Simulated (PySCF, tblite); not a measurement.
# C5H7N3: changes of charge, part 2 of 4

tblite 0.8.0 and PySCF 2.14.0. Atoms count from 0. Earlier steps stand in the parts before.

### Step 11. Single point (C5H7N3+ (doublet), C[C]1C=[N+]=NC(C)=N1): PBE0-D3(BJ)/ma-def2-SVP

Geometry: B3LYP/6-31G*.

Job settings and geometry (Å):

```
{"job": {"kind": "sp", "xc": "PBE0", "basis": "ma-def2-SVP", "d3": "d3bj", "grid": 2}, "charge": 1, "multiplicity": 2}
C     -2.296183    -0.786138     0.124035
C     -1.035493     0.013992    -0.012232
C     -1.080483     1.421215    -0.291400
N      0.093429     2.009043    -0.400104
N      1.186934     1.436584    -0.277367
C      1.297128     0.100909    -0.009248
C      2.630106    -0.534382     0.130991
N      0.148594    -0.560378     0.113003
H     -2.070657    -1.785506     0.497638
H     -2.998707    -0.285106     0.798430
H     -2.783437    -0.872757    -0.855848
H     -1.990683     1.997727    -0.410910
H      3.423864     0.199826    -0.012412
H      2.717137    -0.988502     1.125050
H      2.730916    -1.341867    -0.603590
```

Log:

```text
final grid: 126624 points
cycle   1  E = -357.8105826178  dE =  1.384e-01  |g| = 6.131e-01  |ddm| = 1.806e+00
cycle   2  E = -356.9706675490  dE =  8.399e-01  |g| = 1.375e+00  |ddm| = 3.517e+00
cycle   3  E = -357.9987497246  dE = -1.028e+00  |g| = 1.240e-01  |ddm| = 2.925e+00
cycle   4  E = -358.0007989380  dE = -2.049e-03  |g| = 1.162e-01  |ddm| = 3.556e-01
cycle   5  E = -358.0068136647  dE = -6.015e-03  |g| = 2.936e-02  |ddm| = 2.040e-01
cycle   6  E = -358.0071910744  dE = -3.774e-04  |g| = 1.548e-02  |ddm| = 7.043e-02
cycle   7  E = -358.0072982690  dE = -1.072e-04  |g| = 8.783e-03  |ddm| = 3.406e-02
cycle   8  E = -358.0073496742  dE = -5.141e-05  |g| = 3.910e-03  |ddm| = 3.111e-02
cycle   9  E = -358.0073612166  dE = -1.154e-05  |g| = 1.112e-03  |ddm| = 1.693e-02
cycle  10  E = -358.0073625299  dE = -1.313e-06  |g| = 5.535e-04  |ddm| = 5.852e-03
cycle  11  E = -358.0073628929  dE = -3.630e-07  |g| = 3.277e-04  |ddm| = 3.688e-03
cycle  12  E = -358.0073629672  dE = -7.427e-08  |g| = 1.020e-04  |ddm| = 9.098e-04
cycle  13  E = -358.0073629795  dE = -1.230e-08  |g| = 5.504e-05  |ddm| = 5.958e-04
cycle  14  E = -358.0073629829  dE = -3.342e-09  |g| = 3.064e-05  |ddm| = 1.576e-04
converged SCF energy = -358.0073629829
```

Run time: 24 s. Hardware: 1 thread of Arm Neoverse V1, shared host; peak memory 0.66 GiB.

### Step 12. Single point (C₅H₇N₃): PBE0-D3(BJ)/ma-def2-SVP in N,N-dimethylformamide

Geometry: B3LYP/6-31G*.

Job settings and geometry (Å):

```
{"job": {"kind": "sp", "xc": "PBE0", "basis": "ma-def2-SVP", "d3": "d3bj", "grid": 2, "solvent": "N,N-dimethylformamide"}, "charge": 0, "multiplicity": 1}
C     -2.286590    -0.782140     0.120337
C     -1.016094     0.012377    -0.012261
C     -1.020730     1.395005    -0.284313
N      0.100185     2.094296    -0.411260
N      1.270870     1.459380    -0.274928
C      1.254600     0.145836    -0.014317
C      2.584826    -0.537466     0.135217
N      0.147791    -0.615153     0.126002
H     -2.055431    -1.794285     0.458898
H     -2.976091    -0.311044     0.830195
H     -2.806457    -0.845243    -0.843849
H     -1.947390     1.952473    -0.401163
H      3.394289     0.179359    -0.012092
H      2.670855    -0.987489     1.130677
H      2.676548    -1.350039    -0.593984
```

Log:

```text
final grid: 126624 points
cycle   1  E = -358.3229859606  dE = -1.185e-03  |g| = 6.513e-02  |ddm| = 1.105e+00
cycle   2  E = -358.3205143425  dE =  2.472e-03  |g| = 1.194e-01  |ddm| = 2.782e-01
cycle   3  E = -358.3240683533  dE = -3.554e-03  |g| = 5.517e-03  |ddm| = 1.786e-01
cycle   4  E = -358.3240733337  dE = -4.980e-06  |g| = 3.456e-03  |ddm| = 1.717e-02
cycle   5  E = -358.3240759979  dE = -2.664e-06  |g| = 7.131e-04  |ddm| = 7.528e-03
cycle   6  E = -358.3240761196  dE = -1.217e-07  |g| = 3.244e-04  |ddm| = 3.175e-03
cycle   7  E = -358.3240761450  dE = -2.537e-08  |g| = 8.590e-05  |ddm| = 6.390e-04
cycle   8  E = -358.3240761466  dE = -1.657e-09  |g| = 3.101e-05  |ddm| = 1.736e-04
converged SCF energy = -358.3240761466
```

It took 9.8 s on 1 thread of Arm Neoverse V1, shared host; peak memory 0.73 GiB.

### Step 13. Single point (C5H7N3+ (doublet), C[C]1C=[N+]=NC(C)=N1): PBE0-D3(BJ)/ma-def2-SVP in N,N-dimethylformamide

Geometry: B3LYP/6-31G*.

Job settings and geometry (Å):

```
{"job": {"kind": "sp", "xc": "PBE0", "basis": "ma-def2-SVP", "d3": "d3bj", "grid": 2, "solvent": "N,N-dimethylformamide"}, "charge": 1, "multiplicity": 2}
C     -2.296183    -0.786138     0.124035
C     -1.035493     0.013992    -0.012232
C     -1.080483     1.421215    -0.291400
N      0.093429     2.009043    -0.400104
N      1.186934     1.436584    -0.277367
C      1.297128     0.100909    -0.009248
C      2.630106    -0.534382     0.130991
N      0.148594    -0.560378     0.113003
H     -2.070657    -1.785506     0.497638
H     -2.998707    -0.285106     0.798430
H     -2.783437    -0.872757    -0.855848
H     -1.990683     1.997727    -0.410910
H      3.423864     0.199826    -0.012412
H      2.717137    -0.988502     1.125050
H      2.730916    -1.341867    -0.603590
```

Log:

```text
final grid: 126624 points
cycle   1  E = -358.0919473836  dE = -5.889e-04  |g| = 2.419e-02  |ddm| = 4.453e-01
cycle   2  E = -358.0913932982  dE =  5.541e-04  |g| = 4.091e-02  |ddm| = 1.031e-01
cycle   3  E = -358.0922311059  dE = -8.378e-04  |g| = 6.374e-03  |ddm| = 6.106e-02
cycle   4  E = -358.0922491952  dE = -1.809e-05  |g| = 2.012e-03  |ddm| = 1.448e-02
cycle   5  E = -358.0922509109  dE = -1.716e-06  |g| = 5.413e-04  |ddm| = 3.464e-03
cycle   6  E = -358.0922510602  dE = -1.492e-07  |g| = 3.420e-04  |ddm| = 1.657e-03
cycle   7  E = -358.0922511169  dE = -5.676e-08  |g| = 9.737e-05  |ddm| = 6.480e-04
cycle   8  E = -358.0922511306  dE = -1.362e-08  |g| = 8.147e-05  |ddm| = 4.486e-04
cycle   9  E = -358.0922511374  dE = -6.857e-09  |g| = 3.361e-05  |ddm| = 3.003e-04
converged SCF energy = -358.0922511374
```

Run time: 17 s. Hardware: 1 thread of Arm Neoverse V1, shared host; peak memory 0.73 GiB.

### Step 14. Single point (C₅H₇N₃): PBE0-D3(BJ)/ma-def2-SVP in dimethylsulfoxide

Geometry: B3LYP/6-31G*.

Job settings and geometry (Å):

```
{"job": {"kind": "sp", "xc": "PBE0", "basis": "ma-def2-SVP", "d3": "d3bj", "grid": 2, "solvent": "dimethylsulfoxide"}, "charge": 0, "multiplicity": 1}
C     -2.286590    -0.782140     0.120337
C     -1.016094     0.012377    -0.012261
C     -1.020730     1.395005    -0.284313
N      0.100185     2.094296    -0.411260
N      1.270870     1.459380    -0.274928
C      1.254600     0.145836    -0.014317
C      2.584826    -0.537466     0.135217
N      0.147791    -0.615153     0.126002
H     -2.055431    -1.794285     0.458898
H     -2.976091    -0.311044     0.830195
H     -2.806457    -0.845243    -0.843849
H     -1.947390     1.952473    -0.401163
H      3.394289     0.179359    -0.012092
H      2.670855    -0.987489     1.130677
H      2.676548    -1.350039    -0.593984
```

Log:

```text
final grid: 126624 points
cycle   1  E = -358.3231039939  dE = -1.213e-03  |g| = 6.556e-02  |ddm| = 1.114e+00
cycle   2  E = -358.3206097411  dE =  2.494e-03  |g| = 1.200e-01  |ddm| = 2.796e-01
cycle   3  E = -358.3242004128  dE = -3.591e-03  |g| = 5.548e-03  |ddm| = 1.793e-01
cycle   4  E = -358.3242054439  dE = -5.031e-06  |g| = 3.490e-03  |ddm| = 1.736e-02
cycle   5  E = -358.3242081628  dE = -2.719e-06  |g| = 7.234e-04  |ddm| = 7.640e-03
cycle   6  E = -358.3242082884  dE = -1.256e-07  |g| = 3.266e-04  |ddm| = 3.216e-03
cycle   7  E = -358.3242083141  dE = -2.571e-08  |g| = 8.611e-05  |ddm| = 6.407e-04
cycle   8  E = -358.3242083158  dE = -1.664e-09  |g| = 3.132e-05  |ddm| = 1.740e-04
converged SCF energy = -358.3242083158
```

Wall time 11 s (1 thread of Arm Neoverse V1, shared host); peak memory 0.73 GiB.

### Step 15. Single point (C5H7N3+ (doublet), C[C]1C=[N+]=NC(C)=N1): PBE0-D3(BJ)/ma-def2-SVP in dimethylsulfoxide

Geometry: B3LYP/6-31G*.

Job settings and geometry (Å):

```
{"job": {"kind": "sp", "xc": "PBE0", "basis": "ma-def2-SVP", "d3": "d3bj", "grid": 2, "solvent": "dimethylsulfoxide"}, "charge": 1, "multiplicity": 2}
C     -2.296183    -0.786138     0.124035
C     -1.035493     0.013992    -0.012232
C     -1.080483     1.421215    -0.291400
N      0.093429     2.009043    -0.400104
N      1.186934     1.436584    -0.277367
C      1.297128     0.100909    -0.009248
C      2.630106    -0.534382     0.130991
N      0.148594    -0.560378     0.113003
H     -2.070657    -1.785506     0.497638
H     -2.998707    -0.285106     0.798430
H     -2.783437    -0.872757    -0.855848
H     -1.990683     1.997727    -0.410910
H      3.423864     0.199826    -0.012412
H      2.717137    -0.988502     1.125050
H      2.730916    -1.341867    -0.603590
```

Log:

```text
final grid: 126624 points
cycle   1  E = -358.0924425949  dE = -6.013e-04  |g| = 2.437e-02  |ddm| = 4.498e-01
cycle   2  E = -358.0918835350  dE =  5.591e-04  |g| = 4.114e-02  |ddm| = 1.036e-01
cycle   3  E = -358.0927305017  dE = -8.470e-04  |g| = 6.407e-03  |ddm| = 6.138e-02
cycle   4  E = -358.0927487808  dE = -1.828e-05  |g| = 2.024e-03  |ddm| = 1.454e-02
cycle   5  E = -358.0927505176  dE = -1.737e-06  |g| = 5.474e-04  |ddm| = 3.484e-03
cycle   6  E = -358.0927506715  dE = -1.539e-07  |g| = 3.438e-04  |ddm| = 1.686e-03
cycle   7  E = -358.0927507290  dE = -5.753e-08  |g| = 9.864e-05  |ddm| = 6.543e-04
cycle   8  E = -358.0927507430  dE = -1.402e-08  |g| = 8.277e-05  |ddm| = 4.550e-04
cycle   9  E = -358.0927507501  dE = -7.090e-09  |g| = 3.402e-05  |ddm| = 3.059e-04
converged SCF energy = -358.0927507501
```

It took 18 s on 1 thread of Arm Neoverse V1, shared host; peak memory 0.73 GiB.

### Step 16. Single point (C5H7N3− (doublet)): PBE0-D3(BJ)/ma-def2-SVP

Geometry: B3LYP/6-31G*, that of another charge or spin state.

Job settings and geometry (Å):

```
{"job": {"kind": "sp", "xc": "PBE0", "basis": "ma-def2-SVP", "d3": "d3bj", "grid": 2}, "charge": -1, "multiplicity": 2}
C     -2.286590    -0.782140     0.120337
C     -1.016094     0.012377    -0.012261
C     -1.020730     1.395005    -0.284313
N      0.100185     2.094296    -0.411260
N      1.270870     1.459380    -0.274928
C      1.254600     0.145836    -0.014317
C      2.584826    -0.537466     0.135217
N      0.147791    -0.615153     0.126002
H     -2.055431    -1.794285     0.458898
H     -2.976091    -0.311044     0.830195
H     -2.806457    -0.845243    -0.843849
H     -1.947390     1.952473    -0.401163
H      3.394289     0.179359    -0.012092
H      2.670855    -0.987489     1.130677
H      2.676548    -1.350039    -0.593984
```

Log:

```text
final grid: 126624 points
cycle   1  E = -358.0728101300  dE =  2.010e-01  |g| = 5.805e-01  |ddm| = 4.990e+02
cycle   2  E = -357.7506378390  dE =  3.222e-01  |g| = 1.030e+00  |ddm| = 4.989e+02
cycle   3  E = -358.2838548316  dE = -5.332e-01  |g| = 2.216e-01  |ddm| = 1.578e+00
cycle   4  E = -358.3046020128  dE = -2.075e-02  |g| = 1.427e-01  |ddm| = 6.269e-01
cycle   5  E = -358.3152581544  dE = -1.066e-02  |g| = 5.520e-02  |ddm| = 4.529e-01
cycle   6  E = -358.3167026826  dE = -1.445e-03  |g| = 1.980e-02  |ddm| = 1.483e-01
cycle   7  E = -358.3170312389  dE = -3.286e-04  |g| = 5.759e-03  |ddm| = 1.172e-01
cycle   8  E = -358.3170619735  dE = -3.073e-05  |g| = 3.041e-03  |ddm| = 3.177e-02
cycle   9  E = -358.3170738669  dE = -1.189e-05  |g| = 1.269e-03  |ddm| = 1.710e-02
cycle  10  E = -358.3170771013  dE = -3.234e-06  |g| = 9.836e-04  |ddm| = 7.726e-03
cycle  11  E = -358.3170790279  dE = -1.927e-06  |g| = 4.725e-04  |ddm| = 6.399e-03
cycle  12  E = -358.3170802392  dE = -1.211e-06  |g| = 4.102e-04  |ddm| = 6.121e-03
cycle  13  E = -358.3170808422  dE = -6.030e-07  |g| = 3.160e-04  |ddm| = 4.847e-03
cycle  14  E = -358.3170812708  dE = -4.286e-07  |g| = 1.589e-04  |ddm| = 5.883e-03
cycle  15  E = -358.3170813178  dE = -4.700e-08  |g| = 7.146e-05  |ddm| = 1.493e-03
cycle  16  E = -358.3170813379  dE = -2.005e-08  |g| = 3.686e-05  |ddm| = 1.195e-03
cycle  17  E = -358.3170813432  dE = -5.315e-09  |g| = 2.634e-05  |ddm| = 7.759e-04
converged SCF energy = -358.3170813432
```

Wall time 30 s (1 thread of Arm Neoverse V1, shared host); peak memory 0.66 GiB.

### Step 17. Geometry optimisation with GFN2-xTB

This step treats C₅H₇N₃− (doublet), labelled `C[C]1C=N[N-]C(C)=N1` (the label fixes atoms and charge, not where charge and spin sit).

Job settings and geometry (Å):

```
{"job": {"kind": "relax", "xc": "GFN2-xTB", "basis": "xTB"}, "charge": -1, "multiplicity": 2}
C     -2.270300    -0.788300     0.115100
C     -1.026800     0.021000    -0.035300
C     -1.003300     1.387400    -0.281100
N      0.097700     2.108900    -0.431900
N      1.267600     1.455500    -0.263600
C      1.243600     0.144100    -0.023100
C      2.585200    -0.531600     0.124200
N      0.159200    -0.606100     0.131000
H     -2.046400    -1.801100     0.457700
H     -2.985400    -0.313700     0.835500
H     -2.813400    -0.849200    -0.850700
H     -1.955800     1.945800    -0.401300
H      3.383100     0.181700     0.004500
H      2.678300    -0.989400     1.121800
H      2.669100    -1.333100    -0.593500
```

Log:

```text
step      E/eV     max force
  0    -630.86928    2.356
  1    -630.99132    1.286
  2    -631.01522    0.244
  3    -631.01900    0.155
  4    -631.02235    0.092
  5    -631.02325    0.082
  6    -631.02388    0.061
  7    -631.02430    0.056
  8    -631.02464    0.038
  9    -631.02481    0.029
 10    -631.02490    0.023
 11    -631.02495    0.017
 12    -631.02499    0.014
 13    -631.02501    0.013
 14    -631.02502    0.013
 15    -631.02503    0.008
 16    -630.99294    0.828
 17    -631.01654    0.462
 18    -631.02655    0.256
 19    -631.02746    0.139
 20    -631.02802    0.035
 21    -631.02808    0.023
 22    -631.02813    0.012
 23    -631.02814    0.010
 24    -631.02816    0.010
 25    -631.02817    0.013
 26    -631.02819    0.011
 27    -631.02820    0.008
```

Along the way: (the energy doesn't fall at every step)

```csv
step,energy from step 0 (eV),largest force (eV/Å)
0,0.0000,2.3564
1,-0.1220,1.2856
2,-0.1459,0.2444
3,-0.1497,0.1549
4,-0.1531,0.0916
5,-0.1540,0.0819
6,-0.1546,0.0613
7,-0.1550,0.0559
8,-0.1554,0.0380
9,-0.1555,0.0285
10,-0.1556,0.0233
11,-0.1557,0.0170
12,-0.1557,0.0136
13,-0.1557,0.0132
14,-0.1557,0.0128
15,-0.1558,0.0081
16,-0.1237,0.8275
17,-0.1473,0.4615
18,-0.1573,0.2563
19,-0.1582,0.1390
20,-0.1587,0.0347
21,-0.1588,0.0228
22,-0.1589,0.0116
23,-0.1589,0.0100
24,-0.1589,0.0102
25,-0.1589,0.0133
26,-0.1589,0.0115
27,-0.1589,0.0078
```

Close pairs (by a distance rule), those that changed most:

```csv
bond,before (Å),after (Å),change (Å)
C1–N7,1.352,1.392,+0.040
N3–N4,1.351,1.389,+0.038
N4–C5,1.333,1.304,-0.029
C0–H9,1.121,1.092,-0.028
C1–C2,1.389,1.367,-0.022
C2–H11,1.111,1.091,-0.019
C2–N3,1.325,1.341,+0.016
C0–H10,1.110,1.096,-0.014
```

The end geometry stands in the next job.

### Step 18. Harmonic vibrations with GFN2-xTB

Job settings and geometry (Å):

```
{"job": {"kind": "ir", "xc": "GFN2-xTB", "basis": "xTB"}, "charge": -1, "multiplicity": 2}
C     -2.284594    -0.773610     0.107625
C     -1.027110     0.039879    -0.019375
C     -1.018724     1.382699    -0.274740
N      0.091394     2.123818    -0.407872
N      1.285909     1.429334    -0.269072
C      1.238925     0.149629    -0.021239
C      2.579731    -0.535716     0.125380
N      0.173815    -0.648419     0.123794
H     -2.072352    -1.686957     0.662223
H     -3.064359    -0.210264     0.625397
H     -2.673073    -1.058344    -0.876695
H     -1.952547     1.936306    -0.385041
H      3.377059     0.189929    -0.018182
H      2.660839    -0.980414     1.117305
H      2.669720    -1.333704    -0.611557
```

Log:

```text
mode    cm-1     km/mol
  1     -48.9      0.04
  2      65.7      0.03
  3     134.7      3.96
  4     177.6      5.41
  5     253.1      6.59
  6     340.7      7.98
  7     374.3      1.78
  8     465.9      6.13
  9     505.2      1.93
 10     558.0      1.24
 11     629.2      5.62
 12     747.3      0.12
 13     842.9      4.74
 14     914.2     45.24
 15     959.9      0.82
 16     993.9      9.04
 17    1004.7     22.64
 18    1014.6      2.35
 19    1026.0     10.66
 20    1066.0     71.23
 21    1118.6     12.51
 22    1264.0     30.78
 23    1283.0     66.45
 24    1310.2    101.02
 25    1363.7      0.69
 26    1380.7      7.22
 27    1455.6    102.76
 28    1482.9      0.13
 29    1491.2      1.38
 30    1496.8     11.85
 31    1504.9      1.71
 32    1556.7     16.68
 33    2897.9    110.66
 34    2919.3    232.32
 35    2957.7    145.10
 36    2981.6     73.60
 37    2994.2     48.68
 38    3002.9     67.94
 39    3025.2     54.80
ZPE 296.734  H(298)-E 320.900  G(298)-E 209.627 kJ/mol  S 373.21 J/(mol K)
```

Which atoms move in the most intense modes:

```csv
cm⁻¹,km/mol,atoms
1066,71.2,"N4 25 %, N7 15 %"
1310,101.0,"C5 33 %, H11 13 %, C1 12 %, N7 11 %"
1456,102.8,"C5 39 %, N4 18 %, C2 11 %"
2898,110.7,H10 88 %
2919,232.3,H11 91 %
2958,145.1,H9 89 %
2982,73.6,"H13 51 %, H14 40 %"
3003,67.9,H8 92 %
```

### Step 19. Relaxing the molecule at B3LYP/6-31G*

This step treats C5H7N3− (doublet), labelled `C[C]1C=N[N-]C(C)=N1` (the label fixes atoms and charge, not where charge and spin sit).

Settings changed since step 18:

```diff
@@ -1,2 +1,2 @@
-{"job": {"kind": "ir", "xc": "GFN2-xTB", "basis": "xTB"}, "charge": -1, "multiplicity": 2}
+{"job": {"xc": "B3LYP", "basis": "6-31G*", "grid": 1, "kind": "geom"}, "charge": -1, "multiplicity": 2}
 C     -2.284594    -0.773610     0.107625
```

Log:

```text
step   0  E = -358.95184831  max force = 0.019084
step   1  E = -358.95508548  max force = 0.001966
step   2  E = -358.95592703  max force = 0.004137
step   3  E = -358.95616120  max force = 0.002285
step   4  E = -358.95620687  max force = 0.000195
step   5  E = -358.95620935  max force = 0.000137
optimisation converged
```

Run time: 77 s. Hardware: 1 thread of Arm Neoverse V1, shared host; peak memory 0.58 GiB.

The steps of the relaxation:

```csv
step,energy from step 0 (eV),largest force component (eV/Å)
0,0.0000,0.9813
1,-0.0881,0.1011
2,-0.1110,0.2127
3,-0.1174,0.1175
4,-0.1186,0.0100
5,-0.1187,0.0070
```

Distances of close pairs at the start and the end, largest changes first:

```csv
bond,before (Å),after (Å),change (Å)
N3–N4,1.389,1.410,+0.021
N4–C5,1.304,1.324,+0.020
C5–N7,1.339,1.355,+0.016
C2–N3,1.341,1.356,+0.015
C0–H8,1.089,1.103,+0.014
C1–C2,1.367,1.377,+0.010
C6–H13,1.090,1.099,+0.009
C6–H14,1.090,1.099,+0.009
```

The next job starts from the end point, and lists it.

```csv
at the end point,value
point group (found at 0.08 Å tolerance),Cs
"rotational constants (GHz, main isotopes)","3.696, 1.911, 1.279"
⟨S²⟩,0.763
```

[end of part 2 of 4]
